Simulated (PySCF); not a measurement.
# InCl (SMILES [Cl][In]): CCSDT(Q)/STO-3G

Aim: the energy change on altering one bond length of InCl at CCSDT(Q)/STO-3G, from 2 runs. Input form: a Python script.

Program for the calculation: PySCF 2.14.0.

8 further runs of the same task are left out: 8 set aside as unsound or not needed.

### Step 1. Starting point

The species is InCl (2 atoms), meant as a singlet with charge 0. SMILES: `[Cl][In]`. The shape comes from GFN2-xTB, which is rough for such elements, and wasn't checked as a minimum.

Bond lengths: Cl1–In2 2.386 Å.

### Step 2. The energy at CCSDT(Q)/STO-3G

The input, run.py:

```python
from pyscf import gto, cc

mol = gto.M(
    atom='''
Cl     0.000000     0.000000     0.000000
In     0.000000     0.000000     4.508244
''',
    max_memory=1860,
    unit='bohr',
    basis='sto-3g',
    verbose=4,
)

calc0 = mol.RHF()
calc0.conv_tol = 1e-10
calc0.kernel()
if not calc0.converged:
    calc0 = calc0.newton().run(calc0.mo_coeff, calc0.mo_occ)

mycc = cc.CCSDT(calc0, frozen=23)
mycc.kernel()
e_bracket, e_q = mycc.ccsdt_q()
e_tot = mycc.e_tot + e_q
print(f'total energy: {e_tot:.8f} hartree')
```

The run is started by

```
$ OMP_NUM_THREADS=1 python run.py
```

Log:

```text
PySCF version 2.14.0

[INPUT] num. atoms = 2
[INPUT] num. electrons = 66
[INPUT] charge = 0
[INPUT] spin (= nelec alpha-beta = 2S) = 0
[INPUT] symmetry False subgroup None
[INPUT] Mole.unit = bohr
[INPUT] Symbol           X                Y                Z      unit          X                Y                Z       unit  Magmom
[INPUT]  1 Cl     0.000000000000   0.000000000000   0.000000000000 AA    0.000000000000   0.000000000000   0.000000000000 Bohr   0.0
[INPUT]  2 In     0.000000000000   0.000000000000   2.385659986067 AA    0.000000000000   0.000000000000   4.508244000000 Bohr   0.0

nuclear repulsion = 184.772607693816
number of shells = 16
number of NR pGTOs = 108
number of NR cGTOs = 36
basis = sto-3g
ecp = {}

******** <class 'pyscf.scf.hf.RHF'> ********
method = RHF
initial guess = minao
damping factor = 0
level_shift factor = 0
DIIS = <class 'pyscf.scf.diis.CDIIS'>
diis_start_cycle = 1
diis_space = 8
diis_damp = 0
SCF conv_tol = 1e-10
SCF conv_tol_grad = None
SCF max_cycles = 50
direct_scf = True
direct_scf_tol = 1e-13
Set gradient conv threshold to 1e-05
Initial guess from minao.
init E= -6121.56597257488
  HOMO = -0.5511059135356  LUMO = -0.242882653505109  gap/eV = 8.38718
cycle= 1 E= -6137.500574744  delta_E= -15.9  |g|= 0.246  |ddm|=  1.5
  HOMO = -0.200447359762437  LUMO = 0.193714763200749  gap/eV = 10.72570
cycle= 2 E= -6137.51940810239  delta_E= -0.0188  |g|= 0.0327  |ddm|= 0.45
  HOMO = -0.197244286954223  LUMO = 0.200718404265624  gap/eV = 10.82912
cycle= 3 E= -6137.52011245005  delta_E= -0.000704  |g|= 0.00789  |ddm|= 0.0916
  HOMO = -0.198318901086044  LUMO = 0.198997785814247  gap/eV = 10.81154
cycle= 4 E= -6137.52017743476  delta_E= -6.5e-05  |g|= 0.00198  |ddm|= 0.031
  HOMO = -0.198053985797721  LUMO = 0.199293662565347  gap/eV = 10.81238
cycle= 5 E= -6137.52018174482  delta_E= -4.31e-06  |g|= 0.000227  |ddm|= 0.00921
  HOMO = -0.198074652107987  LUMO = 0.19928020266818  gap/eV = 10.81258
cycle= 6 E= -6137.52018180209  delta_E= -5.73e-08  |g|= 4.85e-05  |ddm|= 0.000919
  HOMO = -0.198070885231058  LUMO = 0.19928394051412  gap/eV = 10.81258
cycle= 7 E= -6137.52018180529  delta_E= -3.2e-09  |g|= 1.51e-05  |ddm|= 0.000184
  HOMO = -0.198071292691278  LUMO = 0.199283079586513  gap/eV = 10.81256
cycle= 8 E= -6137.52018180563  delta_E= -3.41e-10  |g|= 1.13e-06  |ddm|= 7.98e-05
  HOMO = -0.198071346429838  LUMO = 0.199283103101992  gap/eV = 10.81257
cycle= 9 E= -6137.52018180563  delta_E= -2.73e-12  |g|= 1.83e-07  |ddm|= 4.82e-06
  HOMO = -0.198071367158143  LUMO = 0.199283090688816  gap/eV = 10.81257
Extra cycle  E= -6137.52018180563  delta_E= -3.64e-12  |g|= 7.48e-08  |ddm|= 5.57e-07
converged SCF energy = -6137.52018180563

******** <class 'pyscf.cc.rccsdt.RCCSDT'> ********
RCCSDT nocc = 10, nmo = 13
Allocating only the i<=j<=k part of the T3 amplitude in memory
frozen orbitals 23
max_cycle = 50
conv_tol = 1e-07
conv_tol_normt = 1e-06
diis with the T3 amplitude
diis_space = 6
diis_start_cycle = 0
diis_start_energy_diff = 1e+09
einsum_backend: numpy
_make_eris_incore_RCCSDT
blksize  8    blksize_oovv  4    blksize_oooo  4    blksize_vvvv  1

WARN: A large `blksize` is being used, which may cause large memory consumption
      for storing contraction intermediates. If memory is sufficient, consider using
      `pyscf.cc.rccsdt_highm.RCCSDT` instead.

Approximate memory usage estimate
    T3 memory                46.4 KB
    R3 memory                46.4 KB
    Symmetrized T3 memory    23.2 KB
    ERIs memory               223 KB
    T1-ERIs memory            223 KB
    Intermediates memory      223 KB
    Block workspace          47.2 KB
    T3 einsum buffer         47.2 KB
Total estimated memory        880 KB
Init t2, MP2 energy = -6137.544975173818  E_corr(MP2) -0.024793368184
Init E_corr(RCCSDT) = -0.0247933681836854
cycle =  1  E_corr(RCCSDT) = -0.032031970326  dE = -7.238602142466e-03  norm(d tamps) = 6.38562419e-02
cycle =  2  E_corr(RCCSDT) = -0.036214864245  dE = -4.182893919061e-03  norm(d tamps) = 2.96485258e-02
cycle =  3  E_corr(RCCSDT) = -0.037485542063  dE = -1.270677817298e-03  norm(d tamps) = 1.42362616e-02
cycle =  4  E_corr(RCCSDT) = -0.038743052843  dE = -1.257510780848e-03  norm(d tamps) = 7.79643917e-03
cycle =  5  E_corr(RCCSDT) = -0.038742975301  dE =  7.754229051915e-08  norm(d tamps) = 8.33783748e-04
cycle =  6  E_corr(RCCSDT) = -0.038742512637  dE =  4.626637024607e-07  norm(d tamps) = 4.13052587e-04
cycle =  7  E_corr(RCCSDT) = -0.038750588234  dE = -8.075596485670e-06  norm(d tamps) = 9.55950976e-05
cycle =  8  E_corr(RCCSDT) = -0.038750038196  dE =  5.500374486017e-07  norm(d tamps) = 2.54031624e-05
cycle =  9  E_corr(RCCSDT) = -0.038750237465  dE = -1.992684940805e-07  norm(d tamps) = 1.05027540e-05
cycle = 10  E_corr(RCCSDT) = -0.038750133322  dE =  1.041428137616e-07  norm(d tamps) = 2.28804070e-06
cycle = 11  E_corr(RCCSDT) = -0.038750163877  dE = -3.055465934432e-08  norm(d tamps) = 8.18088265e-07
RCCSDT converged
E(RCCSDT) = -6137.558931969511   E_corr = -0.03875016387674293
E_corr(same-spin) = -0.00260425405998772
E_corr(oppo-spin) = -0.0361459098167552
_make_eris_incore_RCCSDT
[Q] correction =  3.878643773458e-05    (Q) correction = -9.725138813214e-05
total energy: -6137.55902922 hartree
```

Wall time 3.9 s (1 thread of Arm Neoverse V1, shared host); peak memory 0.12 GiB.

### Step 3. The distorted shape at the same level

The input, run.py:

```python
from pyscf import gto, scf, cc

mol = gto.Mole()
mol.atom = [
    ('Cl', (0.000000, 0.000000, -0.477140)),
    ('In', (0.000000, 0.000000, 2.385660)),
]
mol.max_memory = 1860
mol.verbose = 4
mol.basis = 'sto-3g'
mol.spin = 0
mol.build()

mf = scf.RHF(mol)
mf.conv_tol = 1e-10
mf.kernel()
if not mf.converged:
    mf = mf.newton().run(mf.mo_coeff, mf.mo_occ)

mycc = cc.CCSDT(mf, frozen=23)
mycc.kernel()
e_bracket, e_q = mycc.ccsdt_q()
energy = mycc.e_tot + e_q
print('Final energy', energy)
```

The run is started by

```
$ OMP_NUM_THREADS=1 python run.py
```

Log:

```text
PySCF version 2.14.0

[INPUT] num. atoms = 2
[INPUT] num. electrons = 66
[INPUT] charge = 0
[INPUT] spin (= nelec alpha-beta = 2S) = 0
[INPUT] symmetry False subgroup None
[INPUT] Mole.unit = angstrom
[INPUT] Symbol           X                Y                Z      unit          X                Y                Z       unit  Magmom
[INPUT]  1 Cl     0.000000000000   0.000000000000  -0.477140000000 AA    0.000000000000   0.000000000000  -0.901663923075 Bohr   0.0
[INPUT]  2 In     0.000000000000   0.000000000000   2.385660000000 AA    0.000000000000   0.000000000000   4.508244026330 Bohr   0.0

nuclear repulsion = 153.976741894774
number of shells = 16
number of NR pGTOs = 108
number of NR cGTOs = 36
basis = sto-3g
ecp = {}

******** <class 'pyscf.scf.hf.RHF'> ********
method = RHF
initial guess = minao
damping factor = 0
level_shift factor = 0
DIIS = <class 'pyscf.scf.diis.CDIIS'>
diis_start_cycle = 1
diis_space = 8
diis_damp = 0
SCF conv_tol = 1e-10
SCF conv_tol_grad = None
SCF max_cycles = 50
direct_scf = True
direct_scf_tol = 1e-13
Set gradient conv threshold to 1e-05
[... 1 set-up line as earlier in the session ...]
init E= -6121.31365599146
  HOMO = -0.583220836005609  LUMO = -0.251707666640235  gap/eV = 9.02093
cycle= 1 E= -6137.44633149048  delta_E= -16.1  |g|= 0.255  |ddm|= 1.27
  HOMO = -0.189162087226673  LUMO = 0.150577178463333  gap/eV = 9.24478
cycle= 2 E= -6137.47530093358  delta_E= -0.029  |g|= 0.0294  |ddm|= 0.574
  HOMO = -0.210782560842241  LUMO = 0.169503829870139  gap/eV = 10.34812
cycle= 3 E= -6137.47588469806  delta_E= -0.000584  |g|= 0.00551  |ddm|= 0.0832
  HOMO = -0.210162769538743  LUMO = 0.168358793412374  gap/eV = 10.30010
cycle= 4 E= -6137.47593619834  delta_E= -5.15e-05  |g|= 0.00172  |ddm|= 0.0262
  HOMO = -0.210118642164151  LUMO = 0.16869449457566  gap/eV = 10.30803
cycle= 5 E= -6137.47594166638  delta_E= -5.47e-06  |g|= 0.000215  |ddm|= 0.0107
  HOMO = -0.210061513763887  LUMO = 0.168743060826216  gap/eV = 10.30780
cycle= 6 E= -6137.47594172886  delta_E= -6.25e-08  |g|= 4.52e-05  |ddm|= 0.00102
  HOMO = -0.210065053892312  LUMO = 0.168734552151026  gap/eV = 10.30766
cycle= 7 E= -6137.47594173167  delta_E= -2.81e-09  |g|= 1.38e-05  |ddm|= 0.00017
  HOMO = -0.21006541661205  LUMO = 0.16873648031919  gap/eV = 10.30772
cycle= 8 E= -6137.47594173194  delta_E= -2.78e-10  |g|= 9.25e-07  |ddm|= 7.09e-05
  HOMO = -0.21006543915125  LUMO = 0.168736290541334  gap/eV = 10.30772
cycle= 9 E= -6137.47594173194  delta_E=    0  |g|= 2.31e-07  |ddm|= 3.11e-06
  HOMO = -0.210065416501388  LUMO = 0.168736303038954  gap/eV = 10.30772
Extra cycle  E= -6137.47594173195  delta_E= -1.82e-12  |g|= 1.05e-07  |ddm|= 6.25e-07
converged SCF energy = -6137.47594173195

******** <class 'pyscf.cc.rccsdt.RCCSDT'> ********
RCCSDT nocc = 10, nmo = 13
Allocating only the i<=j<=k part of the T3 amplitude in memory
frozen orbitals 23
max_cycle = 50
conv_tol = 1e-07
conv_tol_normt = 1e-06
diis with the T3 amplitude
diis_space = 6
diis_start_cycle = 0
diis_start_energy_diff = 1e+09
einsum_backend: numpy
_make_eris_incore_RCCSDT
blksize  8    blksize_oovv  4    blksize_oooo  4    blksize_vvvv  1

WARN: A large `blksize` is being used, which may cause large memory consumption
      for storing contraction intermediates. If memory is sufficient, consider using
      `pyscf.cc.rccsdt_highm.RCCSDT` instead.

Approximate memory usage estimate
    T3 memory                46.4 KB
    R3 memory                46.4 KB
    Symmetrized T3 memory    23.2 KB
    ERIs memory               223 KB
    T1-ERIs memory            223 KB
    Intermediates memory      223 KB
    Block workspace          47.2 KB
    T3 einsum buffer         47.2 KB
Total estimated memory        880 KB
Init t2, MP2 energy = -6137.501661524517  E_corr(MP2) -0.025719792571
Init E_corr(RCCSDT) = -0.0257197925708464
cycle =  1  E_corr(RCCSDT) = -0.033706110412  dE = -7.986317841440e-03  norm(d tamps) = 6.83053944e-02
cycle =  2  E_corr(RCCSDT) = -0.038237831756  dE = -4.531721343338e-03  norm(d tamps) = 3.25690145e-02
cycle =  3  E_corr(RCCSDT) = -0.039187836436  dE = -9.500046804557e-04  norm(d tamps) = 1.80905029e-02
cycle =  4  E_corr(RCCSDT) = -0.040854952586  dE = -1.667116150408e-03  norm(d tamps) = 1.06199449e-02
cycle =  5  E_corr(RCCSDT) = -0.040956105641  dE = -1.011530543370e-04  norm(d tamps) = 2.13602348e-03
cycle =  6  E_corr(RCCSDT) = -0.040962674241  dE = -6.568599986261e-06  norm(d tamps) = 1.15572235e-03
cycle =  7  E_corr(RCCSDT) = -0.040968363468  dE = -5.689227483813e-06  norm(d tamps) = 3.67303889e-04
cycle =  8  E_corr(RCCSDT) = -0.040971900812  dE = -3.537343995573e-06  norm(d tamps) = 1.58670904e-04
cycle =  9  E_corr(RCCSDT) = -0.040970666079  dE =  1.234733709422e-06  norm(d tamps) = 8.73109102e-05
cycle = 10  E_corr(RCCSDT) = -0.040971623122  dE = -9.570432235387e-07  norm(d tamps) = 3.33887801e-05
cycle = 11  E_corr(RCCSDT) = -0.040971810511  dE = -1.873889761000e-07  norm(d tamps) = 9.31024796e-06
cycle = 12  E_corr(RCCSDT) = -0.040971923183  dE = -1.126727150816e-07  norm(d tamps) = 4.84025527e-06
cycle = 13  E_corr(RCCSDT) = -0.040972056567  dE = -1.333837178763e-07  norm(d tamps) = 2.67456856e-06
cycle = 14  E_corr(RCCSDT) = -0.040972076971  dE = -2.040404656345e-08  norm(d tamps) = 6.44346743e-07
RCCSDT converged
E(RCCSDT) = -6137.516913808917   E_corr = -0.04097207697126028
E_corr(same-spin) = -0.00152160438400785
E_corr(oppo-spin) = -0.0394504725872524
_make_eris_incore_RCCSDT
[Q] correction =  1.985949455126e-05    (Q) correction = -1.025568111685e-04
Final energy -6137.517016365728
```

Run time: 3.9 s. Hardware: 1 thread of Arm Neoverse V1, shared host; peak memory 0.1 GiB.

### Step 4. Summary of results

At CCSDT(Q)/STO-3G, 23 core orbitals frozen:

```
                                                           quantity           value
                                          first shape: total energy  -6137.55903 Eh
                  first shape: dipole moment (Hartree–Fock density)          3.59 D
                   first shape: HOMO energy (Hartree–Fock orbitals)        -5.39 eV
                   first shape: LUMO energy (Hartree–Fock orbitals)         5.42 eV
                 first shape: HOMO–LUMO gap (Hartree–Fock orbitals)        10.81 eV
          first shape: correlation energy (23 core orbitals frozen)       -38.8 mEh
                                         first shape: T1 diagnostic           0.008
                                      distorted shape: total energy  -6137.51702 Eh
              distorted shape: dipole moment (Hartree–Fock density)          6.75 D
               distorted shape: HOMO energy (Hartree–Fock orbitals)        -5.72 eV
               distorted shape: LUMO energy (Hartree–Fock orbitals)         4.59 eV
             distorted shape: HOMO–LUMO gap (Hartree–Fock orbitals)        10.31 eV
      distorted shape: correlation energy (23 core orbitals frozen)       -41.1 mEh
                                     distorted shape: T1 diagnostic           0.010
energy change with the Cl1–In2 bond stretched from 2.386 to 2.863 Å        1.143 eV
```

With the Cl1–In2 bond stretched from 2.386 to 2.863 Å the energy rises by 1.14 eV (110 kJ/mol). The first shape isn't relaxed at this level, so the change isn't measured from a minimum. The minimal basis adds a large error of its own. Relativity is left out (first shape) although the molecule holds a heavy atom. Relativity is left out (distorted shape) although the molecule holds a heavy atom.
